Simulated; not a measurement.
# YCo5: the cost of one run

Program: an electronic-structure code. Level of theory: DFT PBE, scalar-relativistic, plane waves, PAW. These are calculated values, not measurements.

## Step 1: The system as given

Symmetry: P6/mmm, No. 191, hexagonal system. The conventional cell has a = 4.945 Å, b = 4.945 Å, c = 3.968 Å, α = 90.00°, β = 90.00°, γ = 120.00°. Y (site symmetry 6/mmm) has 18 Co at 2.85 to 3.17 Å as nearest neighbours. Co (site symmetry -6m2) is surrounded by 6 Co at 2.44 Å. Co (site symmetry mmm) has 8 Co at 2.44 to 2.47 Å as nearest neighbours.

Coordinates:

```
Y Co
1.0
     4.94500    0.00000    0.00000
    -2.47250    4.28250    0.00000
     0.00000    0.00000    3.96800
Y Co
1 5
Direct
  0.00000 0.00000 0.00000
  0.33333 0.66667 0.00000
  0.66667 0.33333 0.00000
  0.50000 0.00000 0.50000
  0.50000 0.50000 0.50000
  0.00000 0.50000 0.50000
```

The structure rests on an entry of the Crystallography Open Database; cell or positions may have been set otherwise for this series.

## Step 2: Relaxing cell and atoms: YCo5, moments −+++++

input.yaml reads:

```yaml
crystal:
  lattice:
    - [4.945, 0.0, 0.0]
    - [-2.4725, 4.2824956217, 0.0]
    - [0.0, 0.0, 3.968]
  atoms:
    - { symbol: "Y", position: [0.0, 0.0, 0.0], spin: -0.3 }
    - { symbol: Co, position: [0.3333333333, 0.6666666667, 0.0], spin: 1.6 }
    - { symbol: Co, position: [0.6666666667, 0.3333333333, 0.0], spin: 1.6 }
    - { symbol: Co, position: [0.5, 0.0, 0.5], spin: 1.6 }
    - { symbol: Co, position: [0.5, 0.5, 0.5], spin: 1.6 }
    - { symbol: Co, position: [0.0, 0.5, 0.5], spin: 1.6 }
magnetization:
  spin_polarized: true
scf:
  occupations: { method: gaussian, width: 0.05 }
output:
  forces: true
  stress: true
  populations: true
  write_density: true
  write_potential: true
  elf: true
  volumetric_format: npy
hamiltonian:
  xc: pbe
relax:
  f_tol: 0.01
  cell: { stress_tol: 0.05, p_target: 0 }
kpoints:
  mp_grid: { grid: [12, 12, 14] }
```

On the command line:

```sh
dft run input.yaml --threads 8 --pin off --max-ram 16384MiB --backend cpu --events-out ev --progress --plain --runs-dir out
```

Q: Estimate wall time and peak memory on 8 threads of Arm Neoverse N1, shared host.

About 3 min, with a peak of 1.5 GiB.
